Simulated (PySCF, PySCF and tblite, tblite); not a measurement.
# C5H8O3: telling isomers apart by computed NMR, part 4 of 4

PySCF and tblite. Atoms count from 0.

## 14. Shieldings, isomer B, conformer 3: B3LYP/pcSseg-1

The job: settings as JSON, then the geometry in Å.

```
{"job": {"xc": "B3LYP", "basis": "pcSseg-1", "kind": "nmr", "pop": false}, "charge": 0, "multiplicity": 1}
C      2.507335     0.654370     0.283616
O      1.128757     0.966704     0.420658
C      0.276321     0.133501    -0.286265
O      0.403936    -1.250263     0.055480
C     -0.872112    -1.273819     0.694659
C     -1.156264     0.192506     0.290757
C     -2.278891     0.348562    -0.692870
O     -3.293150     0.937328    -0.450238
H      3.052738     1.370015     0.899588
H      2.829872     0.748420    -0.761429
H      2.708489    -0.363704     0.634714
H      0.382483     0.273631    -1.378898
H     -1.535202    -2.024695     0.250072
H     -0.789164    -1.432762     1.775215
H     -1.269537     0.882939     1.128408
H     -2.103211    -0.153788    -1.668615
```

The log of the run:

```text
coarse grid: 13648 points
cycle   1  E = -420.5904137712  dE =  1.302e+00  |g| = 1.128e+00  |ddm| = 3.494e+00
cycle   2  E = -419.8521188109  dE =  7.383e-01  |g| = 2.253e+00  |ddm| = 3.032e+00
cycle   3  E = -420.8048987624  dE = -9.528e-01  |g| = 2.926e-01  |ddm| = 2.429e+00
cycle   4  E = -420.8188444389  dE = -1.395e-02  |g| = 1.393e-01  |ddm| = 3.085e-01
cycle   5  E = -420.8220262830  dE = -3.182e-03  |g| = 2.520e-02  |ddm| = 9.404e-02
cycle   6  E = -420.8221486719  dE = -1.224e-04  |g| = 9.120e-03  |ddm| = 2.381e-02
cycle   7  E = -420.8221641698  dE = -1.550e-05  |g| = 2.615e-03  |ddm| = 7.726e-03
cycle   8  E = -420.8221652596  dE = -1.090e-06  |g| = 9.400e-04  |ddm| = 2.212e-03
final grid: 132640 points
cycle   9  E = -420.9179663026  dE = -3.470e-05  |g| = 8.952e-03  |ddm| = 2.626e-02
cycle  10  E = -420.9179366698  dE =  2.963e-05  |g| = 1.549e-02  |ddm| = 1.544e-02
cycle  11  E = -420.9179809462  dE = -4.428e-05  |g| = 2.539e-03  |ddm| = 1.116e-02
cycle  12  E = -420.9179821405  dE = -1.194e-06  |g| = 3.689e-04  |ddm| = 1.874e-03
cycle  13  E = -420.9179821610  dE = -2.059e-08  |g| = 1.482e-04  |ddm| = 3.562e-04
cycle  14  E = -420.9179821653  dE = -4.273e-09  |g| = 2.476e-05  |ddm| = 1.305e-04
cycle  15  E = -420.9179821654  dE = -1.147e-10  |g| = 9.973e-06  |ddm| = 2.944e-05
converged SCF energy = -420.9179821654

GIAO shielding tensors (ppm)
atom      isotropic    diamagn.    paramagn.     s11        s22        s33       span
  0 C      126.355     243.103    -116.749     94.055    107.618    177.391     83.337
  1 O      247.542     398.873    -151.331    187.869    241.040    313.717    125.848
  2 C       72.890     245.216    -172.325     47.467     82.256     88.947     41.481
  3 O      256.050     400.055    -144.005    191.258    242.112    334.780    143.521
  4 C      111.824     246.206    -134.382     79.566     90.398    165.508     85.942
  5 C      121.778     251.796    -130.018    102.048    121.293    141.993     39.946
  6 C      -21.503     248.530    -270.033   -114.382    -30.843     80.716    195.098
  7 O     -385.846     395.200    -781.046  -1035.446   -459.963    337.870   1373.315
  8 H       28.008      28.119      -0.111     24.303     26.090     33.631      9.328
  9 H       28.701      28.737      -0.036     25.203     26.147     34.752      9.549
 10 H       27.720      29.483      -1.763     23.399     26.714     33.049      9.650
 11 H       25.943      31.582      -5.639     21.410     27.320     29.099      7.689
 12 H       27.118      29.442      -2.324     24.781     25.271     31.302      6.521
 13 H       26.820      29.757      -2.938     23.959     24.711     31.790      7.831
 14 H       28.503      32.493      -3.991     25.585     28.354     31.569      5.984
 15 H       21.326      28.423      -7.096     19.404     20.264     24.311      4.907
```

Run time: 17 s. Hardware: 1 thread of Intel Xeon 6975P-C, shared host; peak memory 0.88 GiB.

In short: HOMO -7.38 eV, LUMO -1.31 eV; dipole 2.23 D.

## 15. Averages, isomer B: properties at B3LYP/pcSseg-1

The job: settings as JSON, then the geometry in Å.

```
{"job": {"study": "conf", "smiles": "CO[C@H]1OC[C@@H]1C=O", "search": {"seed": 9289, "n_embed": 90, "ff_keep": 18, "window": 2.5, "nmax": 6, "temps": [250, 298.15, 350], "t_ref": 298.15, "order": 0.001}, "level": {"nmr": {"xc": "B3LYP", "basis": "pcSseg-1"}, "alter": {"geometry": "GFN1-xTB"}, "change": "B3LYP/pcSseg-1; GFN1-xTB geometries"}, "kind": "conf"}, "charge": 0, "multiplicity": 1}
C      2.374939    -0.721102    -0.619935
O      1.442407    -0.384920     0.397686
C      0.306376     0.267947    -0.061816
O     -0.425266    -0.452350    -1.047924
C     -1.556301    -0.629766    -0.185732
C     -0.860087     0.133438     0.952079
C     -1.490485     1.421840     1.390005
O     -2.527405     1.837327     0.955369
H      3.188677    -1.260109    -0.133780
H      2.769909     0.181307    -1.104329
H      1.906380    -1.362266    -1.374433
H      0.543594     1.289436    -0.414068
H     -2.448277    -0.132110    -0.583405
H     -1.760469    -1.687726     0.009349
H     -0.570012    -0.467374     1.816577
H     -0.901579     1.975373     2.151436
```

The log of the run:

```text
conformer  sym    E(xTB)   E(DFT)   G(298.15 K)  weight  dipole/D
    1     C1      0.000    0.000    0.000   0.7039    2.238
    2     C1      0.201    0.568    0.790   0.1856    3.067
    3     C1      0.718    1.139    1.097   0.1106    2.229

mean shielding (ppm) by class
class atoms           250 K   298.15 K      350 K
  0 C  0            127.088    127.205    127.295
  1 O  1            242.479    242.766    243.021
  2 C  2             71.657     71.688     71.719
  3 O  3             265.56    265.258    264.972
  4 C  4            115.643    115.608    115.561
  5 C  5            121.324    121.421      121.5
  6 C  6            -20.706    -20.748    -20.784
  7 O  7             -369.6   -370.093   -370.566
  8 H  8,9,10        28.127     28.121     28.116
  9 H  11            26.198     26.181     26.167
 10 H  12            26.415     26.439     26.463
 11 H  13             27.34     27.332     27.323
 12 H  14            28.187     28.185     28.185
 13 H  15             21.57     21.564     21.558
```

Run time: 51 s. Hardware: 1 thread of Intel Xeon 6975P-C, shared host. This counts the runs that the step sums up.

Against the first level, at 298 K (shieldings, ppm; largest changes first):

```
atoms  PBE0/pcSseg-1 in methanol  B3LYP/pcSseg-1  change
   O7                     -312.3          -370.1   -57.8
   O1                      254.9           242.8   -12.1
   O3                      275.5           265.3   -10.2
   C5                      129.9           121.4    -8.4
   C2                       79.8            71.7    -8.1
   C4                      122.4           115.6    -6.8
   C0                      132.7           127.2    -5.5
   C6                      -21.8           -20.7    +1.0
  H14                      27.77           28.18   +0.41
  H13                      27.06           27.33   +0.27
```

Weights: from PBE0/pcSseg-1 in methanol energies 1: 58 %, 2: 25 %, 3: 17 %; from B3LYP/pcSseg-1 energies 1: 70 %, 2: 19 %, 3: 11 % (with a dispersion term where the level has one and the same thermal terms, so they don't follow from the SCF energies alone). Times: 57 s and 51 s.

## 16. Which isomer fits the signals?

The job: settings as JSON, then the geometry in Å.

```
{"job": {"study": "set", "relation": "diastereomers", "members": [{"smiles": "[CH3:1][O:2][C@@H:3]1[O:4][CH2:5][C@@H:6]1[CH:7]=[O:8]"}, {"smiles": "[CH3:1][O:2][C@H:3]1[O:4][CH2:5][C@@H:6]1[CH:7]=[O:8]"}], "charge": 0, "search": {"seed": 9289, "n_embed": 90, "ff_keep": 18, "window": 2.5, "nmax": 6, "temps": [250, 298.15, 350], "t_ref": 298.15, "order": 0.001}, "level": {"nmr": {"xc": "PBE0", "basis": "pcSseg-1", "solvent": "methanol"}}, "dp4": {"C": [2.5, 10], "H": [0.15, 10]}, "second_levels": [{"nmr": {"xc": "B3LYP", "basis": "pcSseg-1"}, "wide": true, "alter": {"geometry": "GFN1-xTB"}, "change": "B3LYP/pcSseg-1; GFN1-xTB geometries"}], "kind": "set"}, "charge": 0, "multiplicity": 1}
C      2.306983     0.719668    -0.104561
O      0.929695     0.833259     0.205113
C      0.381415    -0.334057     0.693503
O      0.246390    -1.369151    -0.279056
C     -1.178717    -1.322014    -0.214441
C     -1.149208    -0.251965     0.891433
C     -1.766651     1.068774     0.542443
O     -2.508664     1.676135     1.258853
H      2.608809     1.689839    -0.490819
H      2.469019    -0.054538    -0.858645
H      2.885629     0.477641     0.793556
H      0.950646    -0.700453     1.566058
H     -1.615689    -0.993624    -1.161531
H     -1.599509    -2.285155     0.080288
H     -1.489231    -0.587137     1.870714
H     -1.478518     1.441721    -0.455383
```

The log of the run:

```text
isomer  G rel   conformers  SMILES
A     1.059      2   CO[C@@H]1OC[C@@H]1C=O
B     0.000      3   CO[C@H]1OC[C@@H]1C=O

signals of isomer B at the second level: probabilities [0.00045, 0.99955]
```

The 2 candidates (diastereomers), with energies and dipoles from their ensembles above, at 298 K; shieldings at PBE0/pcSseg-1 in methanol:

| isomer | SMILES | conformers | ΔE | ΔG | μ rms (D) |
| --- | --- | --- | --- | --- | --- |
| A | CO[C@@H]1OC[C@@H]1C=O | 2 | 0.60 | 1.06 | 2.90 |
| B | CO[C@H]1OC[C@@H]1C=O | 3 | 0.00 | 0.00 | 3.20 |

Energies in kcal/mol.

The signals of isomer B, computed at a second level (B3LYP/pcSseg-1 on GFN1-xTB geometries), stand in for a spectrum. The test takes 5 C values, 6 H values (hydrogens on carbon alone). Each candidate's shieldings are matched to them by assigned atoms (like hydrogens of one group may swap) by a straight-line fit, or by a shift alone where signals are few or close (slope 1; a small slope inflates the errors), and the errors are weighed by Student-t tails (C: width 2.5 ppm, H: width 0.15 ppm).

```csv
candidate,C slope,C mean error,C largest,H slope,H mean error,H largest,P(C),P(H),P(all)
A,1.08,2.8,4.7,1.01,0.18,0.51,3.8,1.1,0.0
B,1.05,1.5,3.0,0.96,0.12,0.29,96.2,98.9,100.0
```

Errors in ppm, probabilities in per cent.

## 17. Outcome

What follows sums up all 4 parts.

| quantity | value |
| --- | --- |
| conformers, isomer A | 2; the first in weight is no. 1 (C1), 96 % at 298 K |
| root-mean-square dipole, isomer A | 2.90 D |
| averaged $^{13}$C shifts, isomer A (PBE0/pcSseg-1 in methanol) | 213.8, 110.5, 67.7, 57.0, 54.1 ppm |
| averaged $^{1}$H shifts, isomer A (PBE0/pcSseg-1 in methanol) | 10.40, 5.72, 5.07, 5.05, 3.68, 3.56 ppm |
| conformers, isomer B | 3; the first in weight is no. 1 (C1), 58 % at 298 K |
| root-mean-square dipole, isomer B | 3.20 D |
| averaged $^{13}$C shifts, isomer B (PBE0/pcSseg-1 in methanol) | 209.6, 108.0, 65.4, 58.0, 55.2 ppm |
| averaged $^{1}$H shifts, isomer B (PBE0/pcSseg-1 in methanol) | 10.17, 5.67, 5.13, 4.63, 3.92, 3.74 ppm |
| lowest in free energy | isomer B |
| signals of B (B3LYP/pcSseg-1 on GFN1-xTB geometries) | best fit B, 100 % |

What this shows: At 298 K conformer 1 holds 96 % of the ensemble for isomer A (98 % at 250 K, 94 % at 350 K). At 298 K conformer 1 holds 58 % of the ensemble for isomer B (62 % at 250 K, 54 % at 350 K). Among conformers of isomer B over 5 %, H14 differs by 1.27 ppm, while the average moves by 0.02 ppm from 250 to 350 K. Going from PBE0/pcSseg-1 in methanol to B3LYP/pcSseg-1 moves O7 of isomer B most, by 57.8 ppm of raw shielding (the geometries differ too); the energies behind both averages, dispersion terms included where typed, rank the same conformer first. The test names the right isomer, B, with 100 %. The stand-in spectrum is computed, so it shares conformers and some errors with the candidates; a measured one would test harder.
